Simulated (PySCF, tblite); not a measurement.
# C₁₂H₃₆Ge₉Si₉: electronic excitations, NMR shifts, part 3 of 3

tblite 0.8.0 and PySCF 2.14.0. Atoms count from 0. The steps go on from the part before.

## (4) NMR shifts: GIAO KT3/pcSseg-1

Job settings and geometry (Å):

```
{"job": {"kind": "nmr", "xc": "KT3", "basis": "pcSseg-1", "pop": false}, "charge": 0, "multiplicity": 1}
Ge    -0.067434     0.347105    -3.055115
Si    -1.650591     1.436684    -1.659098
Ge    -3.825722     0.872325    -2.388500
Si    -3.685481    -1.416180    -1.461667
Ge    -1.815284    -2.574650    -0.352846
Si     0.106808    -1.427651    -1.318056
Ge     4.207080     0.868400    -2.446638
Si     1.914048     1.543195    -2.411267
Ge     1.957121    -1.707732     0.274193
Si     3.765686    -1.274775    -1.322970
Ge     6.693979     0.868262     1.111372
Si     4.931230     1.718849    -0.339300
Ge     5.682963    -2.693521    -1.729696
Si     6.957070    -1.064040    -0.400234
Si    -5.053191     1.774053    -0.543408
Ge    -6.710823     0.994521     1.058234
Si    -7.021054    -0.990717    -0.367669
Ge    -5.780248    -2.614941    -1.717191
C     -1.239036     2.780264    -0.345731
H     -0.279169     2.604281     0.133343
H     -1.991126     2.832589     0.437164
H     -1.193296     3.755310    -0.823858
C     -1.725903    -1.077310     1.044930
H     -0.799329    -1.165472     1.610908
H     -2.530088    -1.174162     1.769689
H     -1.770957    -0.057790     0.645047
C      1.664975     3.446051    -2.476681
H      0.767801     3.717197    -3.027872
H      2.510396     3.921576    -2.966475
H      1.582875     3.866219    -1.479298
C      1.785831     0.269665     0.794902
H      1.723146     0.971476    -0.043364
H      2.634464     0.574587     1.405590
H      0.900358     0.420641     1.410593
C      5.345933    -0.309938     2.119793
H      4.775969     0.284239     2.832209
H      5.880640    -1.059155     2.702337
H      4.631193    -0.844635     1.488941
C      4.195424     3.383076     0.277427
H      4.777315     3.798304     1.096991
H      3.176158     3.256145     0.631005
H      4.182226     4.115804    -0.524292
C      5.345139    -3.803697    -0.037314
H      4.874194    -3.255309     0.777602
H      6.266634    -4.237238     0.346574
H      4.687053    -4.635027    -0.283867
C      8.610998    -1.904649     0.092782
H      8.643246    -2.948040    -0.209211
H      8.766911    -1.860660     1.167776
H      9.444607    -1.395463    -0.383582
C     -4.833466     3.681990    -0.498218
H     -4.652983     4.042991     0.510961
H     -5.753538     4.142330    -0.848076
H     -4.026800     4.036113    -1.133990
C     -5.267014    -0.137231     1.983370
H     -4.646074    -0.726573     1.305264
H     -5.735739    -0.833451     2.678174
H     -4.599965     0.487590     2.575828
C     -8.601137    -1.869439     0.279312
H     -8.648441    -1.834464     1.365339
H     -8.641876    -2.912516    -0.024171
H     -9.489617    -1.376288    -0.106803
C     -5.396974    -3.723124    -0.033777
H     -4.620069    -4.450706    -0.264255
H     -6.271457    -4.283686     0.289928
H     -5.049319    -3.141153     0.817737
```

Level: GIAO KT3/pcSseg-1 NMR shielding, non-relativistic, gas phase.

What it wrote:

```text
start: PBE on a coarse grid of 251924 points
cycle   1  E = -21769.5285897287  dE = -4.244e+00  |g| = 3.225e+00  |ddm| = 9.390e+00
cycle   2  E = -21764.8769765069  dE =  4.652e+00  |g| = 4.848e+00  |ddm| = 6.906e+00
cycle   3  E = -21764.3818277620  dE =  4.951e-01  |g| = 3.622e+00  |ddm| = 9.793e+00
cycle   4  E = -21770.2754811235  dE = -5.894e+00  |g| = 8.799e-01  |ddm| = 7.063e+00
cycle   5  E = -21769.0439221865  dE =  1.232e+00  |g| = 1.631e+00  |ddm| = 4.231e+00
cycle   6  E = -21769.0339646693  dE =  9.958e-03  |g| = 1.520e+00  |ddm| = 4.561e+00
cycle   7  E = -21770.5539412582  dE = -1.520e+00  |g| = 2.974e-01  |ddm| = 3.131e+00
cycle   8  E = -21770.5515971212  dE =  2.344e-03  |g| = 3.072e-01  |ddm| = 1.268e+00
cycle   9  E = -21770.5808716065  dE = -2.927e-02  |g| = 1.609e-01  |ddm| = 8.313e-01
cycle  10  E = -21770.5907644891  dE = -9.893e-03  |g| = 6.203e-02  |ddm| = 4.447e-01
cycle  11  E = -21770.5919928574  dE = -1.228e-03  |g| = 3.621e-02  |ddm| = 1.834e-01
cycle  12  E = -21770.5924901897  dE = -4.973e-04  |g| = 1.183e-02  |ddm| = 8.749e-02
cycle  13  E = -21770.5924415291  dE =  4.866e-05  |g| = 1.551e-02  |ddm| = 4.955e-02
cycle  14  E = -21770.5925115866  dE = -7.006e-05  |g| = 8.180e-03  |ddm| = 4.032e-02
final grid: 496044 points
cycle  15  E = -21875.9396556604  dE = -5.961e-02  |g| = 1.470e+00  |ddm| = 1.633e+00
cycle  16  E = -21875.8022815268  dE =  1.374e-01  |g| = 1.859e+00  |ddm| = 2.409e+00
cycle  17  E = -21876.0071641774  dE = -2.049e-01  |g| = 4.005e-01  |ddm| = 2.116e+00
cycle  18  E = -21876.0535808337  dE = -4.642e-02  |g| = 2.295e-01  |ddm| = 1.326e+00
cycle  19  E = -21876.0756621967  dE = -2.208e-02  |g| = 6.879e-02  |ddm| = 5.798e-01
cycle  20  E = -21876.0770337900  dE = -1.372e-03  |g| = 4.372e-02  |ddm| = 2.339e-01
cycle  21  E = -21876.0776747442  dE = -6.410e-04  |g| = 2.303e-02  |ddm| = 1.255e-01
cycle  22  E = -21876.0778813075  dE = -2.066e-04  |g| = 7.587e-03  |ddm| = 5.509e-02
cycle  23  E = -21876.0779042446  dE = -2.294e-05  |g| = 3.113e-03  |ddm| = 1.983e-02
cycle  24  E = -21876.0779017262  dE =  2.518e-06  |g| = 1.613e-03  |ddm| = 8.624e-03
cycle  25  E = -21876.0779013998  dE =  3.264e-07  |g| = 6.266e-04  |ddm| = 4.371e-03
cycle  26  E = -21876.0779008446  dE =  5.552e-07  |g| = 2.950e-04  |ddm| = 1.813e-03
cycle  27  E = -21876.0778986563  dE =  2.188e-06  |g| = 1.664e-04  |ddm| = 8.817e-04
cycle  28  E = -21876.0779035923  dE = -4.936e-06  |g| = 1.345e-04  |ddm| = 5.442e-04
cycle  29  E = -21876.0779037480  dE = -1.556e-07  |g| = 1.046e-04  |ddm| = 4.310e-04
cycle  30  E = -21876.0779032738  dE =  4.742e-07  |g| = 4.758e-05  |ddm| = 2.775e-04
converged SCF energy = -21876.0779032738

GIAO shielding tensors (ppm)
atom      isotropic    diamagn.    paramagn.     s11        s22        s33       span
  0 Ge    1183.447    2769.599   -1586.152    808.475   1115.824   1626.042    817.567
  1 Si     -23.693     884.296    -907.989   -441.655     33.930    336.646    778.301
  2 Ge    1146.077    2770.790   -1624.713    947.515   1048.171   1442.546    495.031
  3 Si    -324.425     883.010   -1207.435   -790.748   -306.120    123.593    914.341
  4 Ge    1404.087    2764.424   -1360.337   1156.845   1502.312   1553.103    396.259
  5 Si    -374.583     880.783   -1255.365   -856.035   -599.108    331.396   1187.431
  6 Ge    1207.831    2774.005   -1566.174    666.201   1170.039   1787.252   1121.051
  7 Si      54.250     884.922    -830.673   -188.791    -27.609    379.149    567.940
  8 Ge    1192.385    2763.427   -1571.042    935.457   1013.335   1628.363    692.906
  9 Si    -373.777     880.923   -1254.700   -966.531   -342.741    187.940   1154.471
 10 Ge    1409.645    2768.307   -1358.662   1080.046   1458.201   1690.689    610.642
 11 Si    -111.907     881.160    -993.067   -488.682   -140.244    293.207    781.889
 12 Ge     905.145    2774.943   -1869.797    394.334   1016.230   1304.872    910.538
 13 Si    -300.665     886.862   -1187.526  -1008.313   -184.691    291.010   1299.323
 14 Si    -218.887     881.948   -1100.835   -737.872   -175.337    256.546    994.418
 15 Ge    1611.827    2766.728   -1154.901   1307.150   1539.696   1988.634    681.485
 16 Si    -285.251     885.545   -1170.796   -920.370   -225.648    290.264   1210.634
 17 Ge    1107.085    2774.032   -1666.947    723.236   1174.027   1423.992    700.755
 18 C      157.410     259.912    -102.502    141.981    155.364    174.884     32.904
 19 H       29.584      39.874     -10.289     25.720     28.138     34.896      9.176
 20 H       29.972      37.641      -7.669     25.846     29.344     34.726      8.880
 21 H       29.527      33.390      -3.863     24.762     30.242     33.577      8.815
 22 C      174.303     257.728     -83.425    150.608    163.598    208.703     58.095
 23 H       31.816      36.521      -4.706     26.399     28.764     40.283     13.884
 24 H       31.539      35.588      -4.049     26.470     29.350     38.797     12.327
 25 H       32.841      38.366      -5.525     27.714     32.989     37.820     10.106
 26 C      165.994     256.277     -90.283    149.306    163.683    184.993     35.687
 27 H       29.574      33.788      -4.214     24.480     29.521     34.721     10.241
 28 H       29.340      29.936      -0.596     24.735     28.455     34.829     10.094
 29 H       29.883      36.229      -6.346     27.374     29.651     32.624      5.251
 30 C      143.555     258.458    -114.903    125.839    139.976    164.851     39.012
 31 H       30.787      37.867      -7.080     24.417     32.365     35.577     11.160
 32 H       32.074      37.188      -5.114     29.173     29.565     37.485      8.312
 33 H       30.720      38.568      -7.848     26.751     29.684     35.726      8.975
 34 C      186.118     255.282     -69.164    172.073    185.688    200.592     28.519
 35 H       32.139      34.215      -2.076     27.753     29.440     39.223     11.469
 36 H       31.886      30.695       1.191     27.998     29.078     38.582     10.584
 37 H       31.773      34.783      -3.010     26.147     29.219     39.953     13.807
 38 C      160.949     254.163     -93.214    137.695    166.150    179.002     41.307
 39 H       29.071      28.424       0.647     24.291     28.927     33.994      9.703
 40 H       29.629      38.203      -8.575     25.463     29.364     34.058      8.595
 41 H       29.481      30.060      -0.578     25.035     29.716     33.693      8.658
 42 C      166.939     248.115     -81.176    150.017    170.538    180.260     30.243
 43 H       29.332      34.432      -5.100     24.902     29.420     33.673      8.771
 44 H       30.742      28.387       2.355     26.242     29.424     36.558     10.316
 45 H       30.214      31.776      -1.562     25.790     28.914     35.937     10.147
 46 C      151.800     255.655    -103.854    121.739    162.045    171.617     49.879
 47 H       29.111      29.754      -0.643     25.114     29.538     32.681      7.568
 48 H       29.298      30.359      -1.061     26.412     29.130     32.351      5.939
 49 H       29.935      25.309       4.626     26.439     28.547     34.818      8.380
 50 C      154.779     254.055     -99.276    125.982    165.727    172.629     46.647
 51 H       29.170      31.128      -1.958     26.358     28.587     32.564      6.206
 52 H       29.735      25.186       4.549     25.447     28.109     35.650     10.204
 53 H       29.097      34.246      -5.149     25.138     29.524     32.629      7.491
 54 C      176.517     254.635     -78.118    162.695    179.246    187.609     24.915
 55 H       33.007      34.203      -1.196     28.973     30.096     39.952     10.978
 56 H       31.685      30.855       0.830     26.852     29.140     39.064     12.212
 57 H       31.881      34.902      -3.022     27.202     29.728     38.713     11.511
 58 C      155.347     253.908     -98.560    120.432    169.334    176.276     55.844
 59 H       29.248      29.868      -0.620     26.195     29.119     32.432      6.237
 60 H       28.917      28.841       0.076     24.148     29.884     32.719      8.571
 61 H       30.089      23.873       6.216     25.607     28.869     35.791     10.185
 62 C      170.507     249.687     -79.180    152.550    178.211    180.760     28.209
 63 H       30.201      32.688      -2.487     24.187     30.098     36.317     12.130
 64 H       30.878      28.237       2.641     25.646     29.084     37.905     12.259
 65 H       30.321      34.392      -4.071     26.493     31.208     33.261      6.769
```

Run time: 89 s. Hardware: 4 threads of Arm Neoverse V2, shared host; peak memory 2.4 GiB.

The references, computed at this level on geometries of the same kind, shield at (ppm): 1H TMS 31.76, 13C TMS 184.7, 29Si TMS 361.7. Their shielding less the atom's gives the shift. The references are single molecules in the gas phase.

| atoms | environment | σ (ppm) | δ (ppm) |
| --- | --- | --- | --- |
| C30 | carbon bonded to Ge, 3 H | 143.6 | 41.2 |
| C46 | carbon bonded to Si, 3 H | 151.8 | 32.9 |
| C50 | carbon bonded to Si, 3 H | 154.8 | 29.9 |
| C58 | carbon bonded to Si, 3 H | 155.3 | 29.4 |
| C18 | carbon bonded to Si, 3 H | 157.4 | 27.3 |
| C38 | carbon bonded to Si, 3 H | 160.9 | 23.8 |
| C26 | carbon bonded to Si, 3 H | 166.0 | 18.7 |
| C42 | carbon bonded to Ge, 3 H | 166.9 | 17.8 |
| C62 | carbon bonded to Ge, 3 H | 170.5 | 14.2 |
| C22 | carbon bonded to Ge, 3 H | 174.3 | 10.4 |
| C54 | carbon bonded to Ge, 3 H | 176.5 | 8.2 |
| C34 | carbon bonded to Ge, 3 H | 186.1 | -1.4 |
| H60 | hydrogen on a carbon bonded to Si | 28.92 | 2.84 |
| H39 | hydrogen on a carbon bonded to Si | 29.07 | 2.69 |
| H53 | hydrogen on a carbon bonded to Si | 29.10 | 2.66 |
| H47 | hydrogen on a carbon bonded to Si | 29.11 | 2.65 |
| H51 | hydrogen on a carbon bonded to Si | 29.17 | 2.59 |
| H59 | hydrogen on a carbon bonded to Si | 29.25 | 2.51 |
| H48 | hydrogen on a carbon bonded to Si | 29.30 | 2.46 |
| H43 | hydrogen on a carbon bonded to Ge | 29.33 | 2.43 |
| H28 | hydrogen on a carbon bonded to Si | 29.34 | 2.42 |
| H41 | hydrogen on a carbon bonded to Si | 29.48 | 2.28 |
| H21 | hydrogen on a carbon bonded to Si | 29.53 | 2.23 |
| H27 | hydrogen on a carbon bonded to Si | 29.57 | 2.19 |
| H19 | hydrogen on a carbon bonded to Si | 29.58 | 2.18 |
| H40 | hydrogen on a carbon bonded to Si | 29.63 | 2.13 |
| H52 | hydrogen on a carbon bonded to Si | 29.74 | 2.02 |
| H29 | hydrogen on a carbon bonded to Si | 29.88 | 1.88 |
| H49 | hydrogen on a carbon bonded to Si | 29.93 | 1.83 |
| H20 | hydrogen on a carbon bonded to Si | 29.97 | 1.79 |
| H61 | hydrogen on a carbon bonded to Si | 30.09 | 1.67 |
| H63 | hydrogen on a carbon bonded to Ge | 30.20 | 1.56 |
| H45 | hydrogen on a carbon bonded to Ge | 30.21 | 1.55 |
| H65 | hydrogen on a carbon bonded to Ge | 30.32 | 1.44 |
| H33 | hydrogen on a carbon bonded to Ge | 30.72 | 1.04 |
| H44 | hydrogen on a carbon bonded to Ge | 30.74 | 1.02 |
| H31 | hydrogen on a carbon bonded to Ge | 30.79 | 0.97 |
| H64 | hydrogen on a carbon bonded to Ge | 30.88 | 0.88 |
| H24 | hydrogen on a carbon bonded to Ge | 31.54 | 0.22 |
| H56 | hydrogen on a carbon bonded to Ge | 31.68 | 0.08 |

Ring of atoms Ge0, Si1, Ge2, Si3, Ge4, Si5: NICS(0) 1.1, NICS(1) -1.6, NICS(1)zz 5.1 ppm (means of both faces; NICS(1) differs between them: -3.7 and 0.6).

Ring of atoms Ge0, Si5, Ge6, Si7, Ge8, Si9: NICS(0) 1.6, NICS(1) -0.1, NICS(1)zz 4.4 ppm (means of both faces).

Ring of atoms Ge2, Si3, Si14, Ge15, Si16, Ge17: NICS(0) 0.3, NICS(1) -2.2, NICS(1)zz -2.2 ppm (means of both faces; NICS(1) differs between them: -4.0 and -0.5).

## (5) Outcome

This closing draws on all 3 parts.

```
                                quantity                                                                                                          value
           lowest singlet (PBE/def2-SVP)                                                                                   0.66 eV (1872 nm), f = 0.000
brightest single state of those computed                                                                                    state 4, 0.95 eV, f = 0.013
                          lowest triplet                                                                                                        0.54 eV
   surface potential, least and greatest                                                                                             -0.81 V and 1.26 V
   13C shifts against TMS (KT3/pcSseg-1)                                      41.2, 32.9, 29.9, 29.4, 27.3, 23.8, 18.7, 17.8, 14.2, 10.4, 8.2, -1.4 ppm
    1H shifts against TMS (KT3/pcSseg-1)                2.84, 2.69, 2.66, 2.65, 2.59, 2.51, 2.46, 2.43, 2.42, 2.28, 2.23, 2.19, 2.18, 2.13 ppm and more
  29Si shifts against TMS (KT3/pcSseg-1)                                              736.3, 735.4, 686.1, 662.3, 646.9, 580.6, 473.6, 385.4, 307.4 ppm
         shieldings of Ge (KT3/pcSseg-1)  Ge12 905.1, Ge17 1107.1, Ge2 1146.1, Ge0 1183.4, Ge8 1192.4, Ge6 1207.8, Ge4 1404.1, Ge10 1409.6 ppm and more
```

The first singlet state (HOMO→LUMO 0.98) lies at 0.66 eV and is dark; of the 6 states computed, the strongest absorption comes from states 5 to 6 together at 1.01 eV (the last computed, so partners may be missing). The lowest triplet lies 0.13 eV below the lowest singlet (triplets in Tamm-Dancoff, singlets in full TDDFT). At PBE/def2-SVP, counted by nearest atom on the grid, the HOMO lies on Ge4, Ge12 about 16 % each; Si5 10 %, the LUMO on Si1, Si5, Si7 about 15 % each. At KT3/pcSseg-1: Shielding is most anisotropic at Si13 (span 1299 ppm, paramagnetic term -1188 ppm).
